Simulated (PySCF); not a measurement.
# C₆H₆MoN₆ (+3): ligand-field states

Wanted: ligand-field states for C₆H₆MoN₆ (+3).

Computed with PySCF 2.14.0 and routines of our own; the level stands in each step. Atoms count from 0.

### Step 1. The system as given

19 atoms, charge 3, states of the metal's open shell are computed; geometry from: model geometry, bond lengths from ionic radii.

### Step 2. Ligand-field states: state-averaged CASSCF

What the job is given:

```
{"job": {"kind": "lf", "basis": {"metal": "x2c-TZVPall", "ligand": "x2c-SVPall"}, "nevpt": true}, "charge": 3, "metal": "Mo", "open_shell": "d3"}
Mo     0.000000     0.000000     0.000000
N      0.000000     0.000000     2.110000
C      0.000000     0.000000     3.260000
H      0.000000     0.000000     4.340000
N      0.000000     0.000000    -2.110000
C      0.000000     0.000000    -3.260000
H      0.000000     0.000000    -4.340000
N      2.110000     0.000000     0.000000
C      3.260000     0.000000     0.000000
H      4.340000     0.000000     0.000000
N     -2.110000     0.000000     0.000000
C     -3.260000     0.000000     0.000000
H     -4.340000     0.000000     0.000000
N      0.000000     2.110000     0.000000
C      0.000000     3.260000     0.000000
H      0.000000     4.340000     0.000000
N     -0.000000    -2.110000     0.000000
C     -0.000000    -3.260000     0.000000
H     -0.000000    -4.340000     0.000000
```

With the program's defaults for keys left out, this is: state-averaged CASSCF of the metal d shell, SC-NEVPT2 on the averaged canonical orbitals, state-interaction spin-orbit coupling.

Run with:

```
$ OMP_NUM_THREADS=1 python lf_run.py task.json out
```

The driver reads the jobs from task.json and runs them one after another.

The program printed:

```text
basis functions 261, electrons 123, active (3e, 5o)
stage 1: DIIS on the effective Fock matrix, level shift 0.30
cycle   1  E = -4600.0589587255  dE = -4.600e+03  max|g| = 1.468e+00
cycle   2  E = -4601.0068454602  dE = -9.479e-01  max|g| = 6.643e-01
cycle   3  E = -4601.0388499244  dE = -3.200e-02  max|g| = 9.619e-01
cycle   4  E = -4602.1030723173  dE = -1.064e+00  max|g| = 3.910e-01
cycle   5  E = -4602.2747692601  dE = -1.717e-01  max|g| = 5.488e-02
cycle   6  E = -4602.2935375594  dE = -1.877e-02  max|g| = 2.841e-02
cycle   7  E = -4602.2976218551  dE = -4.084e-03  max|g| = 2.230e-02
cycle   8  E = -4602.2991656267  dE = -1.544e-03  max|g| = 1.057e-02
cycle   9  E = -4602.2994368579  dE = -2.712e-04  max|g| = 7.485e-03
cycle  10  E = -4602.2995168771  dE = -8.002e-05  max|g| = 3.356e-03
[... 3 cycles left out ...]
cycle  14  E = -4602.2995412235  dE = -3.998e-07  max|g| = 3.774e-04
cycle  15  E = -4602.2995413651  dE = -1.416e-07  max|g| = 2.404e-04
cycle  16  E = -4602.2995414179  dE = -5.280e-08  max|g| = 1.448e-04
cycle  17  E = -4602.2995414378  dE = -1.989e-08  max|g| = 1.111e-04
cycle  18  E = -4602.2995414468  dE = -8.977e-09  max|g| = 6.497e-05
cycle  19  E = -4602.2995414505  dE = -3.660e-09  max|g| = 4.419e-05
cycle  20  E = -4602.2995414519  dE = -1.462e-09  max|g| = 2.631e-05
cycle  21  E = -4602.2995414525  dE = -5.393e-10  max|g| = 1.704e-05
cycle  22  E = -4602.2995414527  dE = -2.228e-10  max|g| = 1.168e-05
cycle  23  E = -4602.2995414528  dE = -9.823e-11  max|g| = 7.438e-06
converged average energy = -4602.2995414528

 mult deg   label        CASSCF/cm-1   NEVPT2/cm-1
   4   1   4A2g                0.0           0.0
   2   2   2Eg             13064.7       11401.6
   2   3   2T1g            13497.8       11720.0
   2   3   2T2g            20957.7       18244.2
   4   3   4T2g            32935.3       36419.2
   4   3   4T1g            40410.3       42122.9
   2   1   2A1g            43185.6       45366.9
   2   3   2T2g            45366.0       46948.0
   2   3   2T1g            45718.7       47239.0
   2   2   2Eg             47168.5       48437.3
   2   3   2T1g            50749.4       51013.4
   2   3   2T2g            54673.3       53457.3
   2   1   2A2g            56605.7       55246.3
   2   2   2Eg             66099.3       62896.3
   4   3   4T1g            68240.9       74033.4
   2   3   2T1g            78071.8       82623.1
   2   3   2T2g            79941.8       83667.9
   2   3   2T1g            84492.8       86960.2
   2   3   2T2g            98473.0       97011.1
   2   2   2Eg            115946.0      121241.7

spin-orbit levels / cm-1
      0.00  x4  4A2g 1.00
  11376.19  x4  2Eg 0.98
  11647.29  x4  2T1g 0.98
  11810.34  x2  2T1g 1.00
  18277.27  x4  2T2g 0.98
  18465.15  x2  2T2g 1.00
  36190.13  x2  4T2g 1.00
  36343.62  x4  4T2g 0.99
  36585.94  x4  4T2g 0.99
  36627.67  x2  4T2g 1.00
  42016.47  x2  4T1g 0.98
  42154.11  x4  4T1g 0.99
  42238.31  x2  4T1g 0.99
  42263.58  x4  4T1g 0.99
  45468.11  x2  2A1g 0.97
  46897.33  x2  2T2g 0.99
  46951.20  x4  2T2g 0.95 2Eg 0.04
  46986.54  x2  2T1g 0.98
  47457.54  x4  2T1g 0.99
  48573.02  x4  2Eg 0.96 2T2g 0.04
```

It took 59 s on 1 thread of Arm Neoverse V1, shared host; peak memory 0.81 GiB.

Warnings kept with the result: strongly covalent, metal-shell active space is small for this complex.

From this job:

| quantity | value |
| --- | --- |
| spin-orbit constant ζ | 700 cm⁻¹ |

Powder susceptibility:

| T (K) | χT (cm³ K/mol) | μ(eff) |
| --- | --- | --- |
| 2 | 1.806 | 3.80 |
| 5 | 1.806 | 3.80 |
| 10 | 1.806 | 3.80 |
| 20 | 1.806 | 3.80 |
| 30 | 1.806 | 3.80 |
| 50 | 1.807 | 3.80 |
| 75 | 1.808 | 3.80 |
| 100 | 1.808 | 3.80 |
| 150 | 1.810 | 3.80 |
| 200 | 1.811 | 3.81 |
| 250 | 1.812 | 3.81 |
| 300 | 1.814 | 3.81 |

Orbitals, density, ELF and potential are computed afterwards from the orbital file.

The spin density lies nearest to Mo0 76 %.

### Step 3. Ligand-field states: state-averaged CASSCF (axial bond length × 0.9)

What the job is given:

```
{"job": {"kind": "lf", "basis": {"metal": "x2c-TZVPall", "ligand": "x2c-SVPall"}, "nevpt": true, "reuse": true}, "charge": 3, "metal": "Mo", "open_shell": "d3"}
Mo     0.000000     0.000000     0.000000
N      0.000000     0.000000     1.899000
C      0.000000     0.000000     3.049000
H      0.000000     0.000000     4.129000
N      0.000000     0.000000    -1.899000
C      0.000000     0.000000    -3.049000
H      0.000000     0.000000    -4.129000
N      2.110000     0.000000     0.000000
C      3.260000     0.000000     0.000000
H      4.340000     0.000000     0.000000
N     -2.110000     0.000000     0.000000
C     -3.260000     0.000000     0.000000
H     -4.340000     0.000000     0.000000
N      0.000000     2.110000     0.000000
C      0.000000     3.260000     0.000000
H      0.000000     4.340000     0.000000
N     -0.000000    -2.110000     0.000000
C     -0.000000    -3.260000     0.000000
H     -0.000000    -4.340000     0.000000
```

Method: state-averaged CASSCF of the metal d shell, SC-NEVPT2 on the averaged canonical orbitals, state-interaction spin-orbit coupling.

The program printed:

```text
basis functions 261, electrons 123, active (3e, 5o)
start from the orbitals of the previous structure
stage 1: DIIS on the effective Fock matrix, level shift 0.30
cycle   1  E = -4595.4189043371  dE = -4.595e+03  max|g| = 7.401e+00
cycle   2  E = -4601.9074936210  dE = -6.489e+00  max|g| = 5.374e-01
cycle   3  E = -4602.1638637804  dE = -2.564e-01  max|g| = 1.853e-01
cycle   4  E = -4602.2066819891  dE = -4.282e-02  max|g| = 3.699e-02
cycle   5  E = -4602.2084518636  dE = -1.770e-03  max|g| = 1.675e-02
cycle   6  E = -4602.2090435235  dE = -5.917e-04  max|g| = 5.382e-03
cycle   7  E = -4602.2091186039  dE = -7.508e-05  max|g| = 2.759e-03
cycle   8  E = -4602.2091369361  dE = -1.833e-05  max|g| = 1.389e-03
cycle   9  E = -4602.2091419452  dE = -5.009e-06  max|g| = 5.907e-04
cycle  10  E = -4602.2091432591  dE = -1.314e-06  max|g| = 3.376e-04
cycle  11  E = -4602.2091435743  dE = -3.153e-07  max|g| = 2.184e-04
cycle  12  E = -4602.2091436806  dE = -1.063e-07  max|g| = 1.326e-04
cycle  13  E = -4602.2091437218  dE = -4.119e-08  max|g| = 7.183e-05
cycle  14  E = -4602.2091437350  dE = -1.321e-08  max|g| = 3.603e-05
cycle  15  E = -4602.2091437387  dE = -3.673e-09  max|g| = 1.749e-05
cycle  16  E = -4602.2091437397  dE = -1.018e-09  max|g| = 8.112e-06
converged average energy = -4602.2091437397

 mult deg   label        CASSCF/cm-1   NEVPT2/cm-1
   4   1   4B1g                0.0           0.0
   2   1   2A1g            12066.5       10406.4
   2   1   2A2g            12432.8       10641.2
   2   1   2B1g            12328.0       10678.0
   2   2   2Eg             12842.9       11124.5
   2   1   2B2g            19398.9       16501.5
   2   2   2Eg             20200.4       17237.8
   4   1   4B2g            32960.4       36872.0
   4   2   4Eg             37211.0       40786.7
   2   1   2A1g            44323.9       46577.5
   2   1   2B2g            45273.8       47151.4
   2   1   2A2g            45408.1       47181.4
   2   2   2Eg             46711.9       48922.9
   2   1   2B1g            48615.1       50159.3
   4   2   4Eg             48714.4       51673.7
   2   2   2Eg             50809.5       51718.4
   4   1   4A2g            54049.7       55255.1
   2   2   2Eg             57964.8       59552.1
   2   1   2A1g            58619.7       60833.3
   2   1   2B1g            62060.5       61039.9
   2   1   2A2g            61855.6       61911.9
   2   2   2Eg             63315.2       63423.7
   2   1   2B2g            66014.3       64680.8
   2   1   2B1g            68319.8       65831.6
   2   1   2A1g            76526.5       73232.2
   2   2   2Eg             82961.9       87346.7
   4   2   4Eg             81205.7       87797.0
   4   1   4A2g            81376.0       88282.4
   2   1   2B2g            92772.9       95248.8
   2   2   2Eg             90605.0       95652.1
   2   1   2A2g            91372.8       96870.6
   2   2   2Eg             96786.2       99836.4
   2   1   2A2g            98190.5      101239.4
   2   1   2B2g           109752.1      111662.3
   2   2   2Eg            118753.6      117820.3
   2   1   2A1g           129539.7      135810.1
   2   1   2B1g           140905.7      146976.6

spin-orbit levels / cm-1
      0.00  x2  4B1g 1.00
      0.41  x2  4B1g 1.00
  10389.00  x2  2A1g 0.98
  10620.13  x2  2A2g 0.95
  10658.18  x2  2B1g 0.99
  11085.41  x2  2Eg 0.99
  11139.53  x2  2Eg 0.97
  16598.73  x2  2B2g 0.98
  17294.63  x2  2Eg 0.98
  17371.25  x2  2Eg 0.99
  36876.98  x2  4B2g 0.99
  36905.33  x2  4B2g 0.99
  40527.67  x2  4Eg 0.99
  40754.31  x2  4Eg 0.99
  40948.34  x2  4Eg 0.99
  41120.03  x2  4Eg 0.99
  46614.20  x2  2A1g 0.96
  47147.32  x2  2B2g 0.98
  47235.45  x2  2A2g 0.96
  48750.42  x2  2Eg 0.97
  49258.83  x2  2Eg 0.99
  50240.97  x2  2B1g 0.98
  51357.27  x2  4Eg 0.99
  51475.83  x2  4Eg 0.70 2Eg 0.29
  51656.85  x2  4Eg 0.52 2Eg 0.47
  51839.02  x2  2Eg 0.70 4Eg 0.29
  51984.39  x2  2Eg 0.51 4Eg 0.49
  52062.47  x2  4Eg 0.97
  55311.04  x2  4A2g 0.99
  55323.69  x2  4A2g 0.98
```

Run time: 40 s. Hardware: 1 thread of Arm Neoverse V1, shared host; peak memory 0.79 GiB.

Warnings kept with the result: strongly covalent, metal-shell active space is small for this complex.

In short:

| quantity | value |
| --- | --- |
| spin-orbit constant ζ | 674 cm⁻¹ |

Powder susceptibility:

| T (K) | χT (cm³ K/mol) | μ(eff) |
| --- | --- | --- |
| 2 | 1.815 | 3.81 |
| 20 | 1.822 | 3.82 |
| 100 | 1.823 | 3.82 |
| 300 | 1.827 | 3.82 |

### Step 4. Ligand-field states: state-averaged CASSCF (axial bond length × 0.95)

The job, as its differences from that of step 3:

```diff
@@ -2,8 +2,8 @@
 Mo     0.000000     0.000000     0.000000
-N      0.000000     0.000000     1.899000
-C      0.000000     0.000000     3.049000
-H      0.000000     0.000000     4.129000
-N      0.000000     0.000000    -1.899000
-C      0.000000     0.000000    -3.049000
-H      0.000000     0.000000    -4.129000
+N      0.000000     0.000000     2.004500
+C      0.000000     0.000000     3.154500
+H      0.000000     0.000000     4.234500
+N      0.000000     0.000000    -2.004500
+C      0.000000     0.000000    -3.154500
+H      0.000000     0.000000    -4.234500
 N      2.110000     0.000000     0.000000
```

With the program's defaults for keys left out, this is: state-averaged CASSCF of the metal d shell, SC-NEVPT2 on the averaged canonical orbitals, state-interaction spin-orbit coupling.

The program printed:

```text
basis functions 261, electrons 123, active (3e, 5o)
start from the orbitals of the previous structure
stage 1: DIIS on the effective Fock matrix, level shift 0.30
cycle   1  E = -4598.9319279127  dE = -4.599e+03  max|g| = 7.102e+00
cycle   2  E = -4602.1632780049  dE = -3.231e+00  max|g| = 4.474e-01
cycle   3  E = -4602.2568114640  dE = -9.353e-02  max|g| = 7.235e-02
cycle   4  E = -4602.2630940072  dE = -6.283e-03  max|g| = 3.421e-02
cycle   5  E = -4602.2651986469  dE = -2.105e-03  max|g| = 1.148e-02
cycle   6  E = -4602.2654953664  dE = -2.967e-04  max|g| = 2.837e-03
cycle   7  E = -4602.2655326086  dE = -3.724e-05  max|g| = 1.585e-03
cycle   8  E = -4602.2655436026  dE = -1.099e-05  max|g| = 7.262e-04
cycle   9  E = -4602.2655466479  dE = -3.045e-06  max|g| = 3.176e-04
cycle  10  E = -4602.2655472570  dE = -6.091e-07  max|g| = 2.280e-04
cycle  11  E = -4602.2655473884  dE = -1.315e-07  max|g| = 1.139e-04
cycle  12  E = -4602.2655474170  dE = -2.852e-08  max|g| = 5.892e-05
cycle  13  E = -4602.2655474247  dE = -7.680e-09  max|g| = 3.278e-05
cycle  14  E = -4602.2655474269  dE = -2.215e-09  max|g| = 2.047e-05
cycle  15  E = -4602.2655474275  dE = -6.357e-10  max|g| = 1.177e-05
cycle  16  E = -4602.2655474277  dE = -1.928e-10  max|g| = 7.369e-06
converged average energy = -4602.2655474277

 mult deg   label        CASSCF/cm-1   NEVPT2/cm-1
   4   1   4B1g                0.0           0.0
   2   1   2A1g            12670.1       10999.8
   2   1   2B1g            12772.2       11108.7
   2   1   2A2g            13074.2       11278.8
   2   2   2Eg             13196.4       11437.7
   2   1   2B2g            20368.0       17543.7
   2   2   2Eg             20656.2       17850.0
   4   1   4B2g            32938.5       36607.7
   4   2   4Eg             36250.1       39729.9
   4   2   4Eg             43147.5       45506.7
   2   1   2A1g            44400.1       46570.2
   2   1   2B2g            45486.2       47175.8
   2   1   2A2g            45854.2       47442.2
   2   2   2Eg             46697.5       48449.0
   4   1   4A2g            47037.1       48673.8
   2   1   2B1g            48482.4       49868.3
   2   2   2Eg             50158.5       51569.5
   2   2   2Eg             52863.9       53571.6
   2   1   2A1g            52057.5       53896.8
   2   1   2A2g            55963.2       56314.7
   2   2   2Eg             57652.7       57262.7
   2   1   2B1g            59721.4       58721.8
   2   1   2B2g            60150.2       59033.9
   2   1   2B1g            66227.9       63195.6
   2   1   2A1g            71226.6       68089.4
   4   2   4Eg             74487.5       80743.0
   4   1   4A2g            74432.6       80813.0
   2   2   2Eg             81977.7       86130.4
   2   2   2Eg             84441.2       89126.2
   2   1   2A2g            84355.9       89422.4
   2   1   2B2g            88785.3       92443.6
   2   2   2Eg             90292.2       93169.1
   2   1   2A2g            91006.1       93831.2
   2   1   2B2g           101131.6      100859.9
   2   2   2Eg            107780.5      106697.4
   2   1   2A1g           122373.7      128195.1
   2   1   2B1g           128035.6      133894.2

spin-orbit levels / cm-1
      0.00  x2  4B1g 1.00
      0.27  x2  4B1g 1.00
  10979.13  x2  2A1g 0.98
  11086.64  x2  2B1g 0.99
  11236.72  x2  2A2g 0.86 2Eg 0.12
  11383.23  x2  2Eg 0.98
  11485.70  x2  2Eg 0.88 2A2g 0.12
  17625.76  x2  2B2g 0.94 2Eg 0.04
  17894.53  x2  2Eg 0.98
  18011.60  x2  2Eg 0.95 2B2g 0.05
  36607.40  x2  4B2g 0.98
  36639.99  x2  4B2g 0.99
  39581.27  x2  4Eg 0.99
  39735.98  x2  4Eg 0.99
  39847.50  x2  4Eg 0.99
  39937.74  x2  4Eg 0.99
  45307.19  x2  4Eg 0.99
  45455.63  x2  4Eg 0.99
  45586.12  x2  4Eg 0.95 2A1g 0.03
  45761.88  x2  4Eg 0.95 2A1g 0.04
  46660.00  x2  2A1g 0.89 4Eg 0.07
  47173.85  x2  2B2g 0.97
  47480.01  x2  2A2g 0.92 2Eg 0.05
  48317.34  x2  2Eg 0.91 2A2g 0.05
  48631.70  x2  4A2g 0.53 2Eg 0.46
  48765.73  x2  4A2g 0.96
  48847.03  x2  2Eg 0.53 4A2g 0.46
  49972.66  x2  2B1g 0.98
  51571.52  x2  2Eg 0.99
  51664.34  x2  2Eg 0.99
```

It took 43 s on 1 thread of Arm Neoverse V1, shared host; peak memory 0.79 GiB.

Warnings kept with the result: strongly covalent, metal-shell active space is small for this complex.

From this job:

| quantity | value |
| --- | --- |
| spin-orbit constant ζ | 691 cm⁻¹ |

Powder susceptibility:

| T (K) | χT (cm³ K/mol) | μ(eff) |
| --- | --- | --- |
| 2 | 1.811 | 3.81 |
| 20 | 1.814 | 3.81 |
| 100 | 1.816 | 3.81 |
| 300 | 1.821 | 3.82 |

### Step 5. Ligand-field states: state-averaged CASSCF (axial bond length × 1.05)

The job, as its differences from that of step 4:

```diff
@@ -2,8 +2,8 @@
 Mo     0.000000     0.000000     0.000000
-N      0.000000     0.000000     2.004500
-C      0.000000     0.000000     3.154500
-H      0.000000     0.000000     4.234500
-N      0.000000     0.000000    -2.004500
-C      0.000000     0.000000    -3.154500
-H      0.000000     0.000000    -4.234500
+N      0.000000     0.000000     2.215500
+C      0.000000     0.000000     3.365500
+H      0.000000     0.000000     4.445500
+N      0.000000     0.000000    -2.215500
+C      0.000000     0.000000    -3.365500
+H      0.000000     0.000000    -4.445500
 N      2.110000     0.000000     0.000000
```

Method: state-averaged CASSCF of the metal d shell, SC-NEVPT2 on the averaged canonical orbitals, state-interaction spin-orbit coupling.

The program printed:

```text
basis functions 261, electrons 123, active (3e, 5o)
start from the orbitals of the previous structure
stage 1: DIIS on the effective Fock matrix, level shift 0.30
cycle   1  E = -4597.7821239559  dE = -4.598e+03  max|g| = 6.100e+00
cycle   2  E = -4602.1401683425  dE = -4.358e+00  max|g| = 5.486e-01
cycle   3  E = -4602.3012480673  dE = -1.611e-01  max|g| = 9.908e-02
cycle   4  E = -4602.3141071420  dE = -1.286e-02  max|g| = 4.517e-02
cycle   5  E = -4602.3177472053  dE = -3.640e-03  max|g| = 1.323e-02
cycle   6  E = -4602.3183108210  dE = -5.636e-04  max|g| = 6.634e-03
cycle   7  E = -4602.3184009949  dE = -9.017e-05  max|g| = 3.702e-03
cycle   8  E = -4602.3184251082  dE = -2.411e-05  max|g| = 1.610e-03
cycle   9  E = -4602.3184308174  dE = -5.709e-06  max|g| = 6.207e-04
cycle  10  E = -4602.3184318096  dE = -9.922e-07  max|g| = 2.257e-04
cycle  11  E = -4602.3184319810  dE = -1.714e-07  max|g| = 1.428e-04
cycle  12  E = -4602.3184320203  dE = -3.934e-08  max|g| = 8.013e-05
cycle  13  E = -4602.3184320333  dE = -1.301e-08  max|g| = 5.216e-05
cycle  14  E = -4602.3184320382  dE = -4.862e-09  max|g| = 3.060e-05
cycle  15  E = -4602.3184320400  dE = -1.805e-09  max|g| = 1.828e-05
cycle  16  E = -4602.3184320407  dE = -6.767e-10  max|g| = 1.015e-05
cycle  17  E = -4602.3184320410  dE = -2.965e-10  max|g| = 6.224e-06
converged average energy = -4602.3184320410

 mult deg   label        CASSCF/cm-1   NEVPT2/cm-1
   4   1   4B1g                0.0           0.0
   2   1   2B1g            13254.7       11593.8
   2   1   2A1g            13311.7       11653.8
   2   2   2Eg             13723.7       11949.6
   2   1   2A2g            13769.4       12012.9
   2   2   2Eg             21104.1       18474.2
   2   1   2B2g            21256.0       18661.6
   4   2   4Eg             28197.1       31225.3
   4   1   4A2g            34462.8       36027.8
   4   1   4B2g            32948.2       36270.7
   2   1   2A1g            39253.2       40802.8
   4   2   4Eg             39803.8       41374.5
   2   2   2Eg             40505.4       41676.6
   2   2   2Eg             42194.6       43126.9
   2   1   2A2g            43550.9       44510.2
   2   1   2B1g            44294.4       45092.7
   2   1   2B2g            44482.1       45732.9
   2   1   2A1g            45547.5       46799.8
   2   1   2A2g            47981.0       48498.6
   2   1   2B2g            50385.8       49168.6
   2   2   2Eg             49728.4       49857.8
   2   2   2Eg             54395.3       53021.7
   2   1   2B1g            54928.3       53540.1
   2   1   2A1g            61559.0       58204.6
   2   1   2B1g            66339.6       63131.9
   4   2   4Eg             62754.8       68002.7
   4   1   4A2g            62923.9       68111.1
   2   1   2B2g            70169.0       73100.0
   2   2   2Eg             72399.3       76375.6
   2   1   2A2g            72670.5       76668.4
   2   2   2Eg             75571.0       78746.9
   2   2   2Eg             79087.5       80838.8
   2   1   2A2g            78862.2       80890.5
   2   2   2Eg             92825.1       91562.7
   2   1   2B2g            98236.6       96353.4
   2   1   2B1g           105258.8      109773.9
   2   1   2A1g           110412.8      115172.4

spin-orbit levels / cm-1
      0.00  x2  4B1g 1.00
      0.73  x2  4B1g 1.00
  11564.79  x2  2B1g 0.98
  11620.93  x2  2A1g 0.98
  11855.96  x2  2Eg 0.97
  11925.96  x2  2A2g 0.55 2Eg 0.42
  12069.88  x2  2Eg 0.56 2A2g 0.44
  18497.87  x2  2Eg 0.98
  18587.26  x2  2Eg 0.73 2B2g 0.25
  18811.25  x2  2B2g 0.74 2Eg 0.26
  30973.15  x2  4Eg 1.00
  31163.97  x2  4Eg 0.99
  31358.91  x2  4Eg 0.99
  31571.37  x2  4Eg 0.99
  36106.23  x2  4A2g 0.98
  36107.76  x2  4A2g 0.99
  36270.47  x2  4B2g 0.98
  36306.30  x2  4B2g 0.99
  40707.48  x2  2A1g 0.77 4Eg 0.19
  41317.40  x2  4Eg 0.90 2A1g 0.09
  41361.59  x2  4Eg 0.77 2Eg 0.17 2A1g 0.04
  41484.21  x2  4Eg 0.86 2Eg 0.13
  41636.39  x2  4Eg 0.95 2Eg 0.04
  41716.56  x2  2Eg 0.80 4Eg 0.17
  41795.22  x2  2Eg 0.77 4Eg 0.12 2A1g 0.09
  43113.52  x2  2Eg 0.97
  43282.64  x2  2Eg 0.98
  44620.93  x2  2A2g 0.98
  45148.22  x2  2B1g 0.91 2B2g 0.07
  45823.75  x2  2B2g 0.92 2B1g 0.08
```

It took 47 s on 1 thread of Arm Neoverse V1, shared host; peak memory 0.79 GiB.

Warnings kept with the result: strongly covalent, metal-shell active space is small for this complex.

From this job:

| quantity | value |
| --- | --- |
| spin-orbit constant ζ | 706 cm⁻¹ |

Powder susceptibility:

| T (K) | χT (cm³ K/mol) | μ(eff) |
| --- | --- | --- |
| 2 | 1.779 | 3.77 |
| 20 | 1.796 | 3.79 |
| 100 | 1.799 | 3.79 |
| 300 | 1.805 | 3.80 |

(Continued in part 2 of 2.)
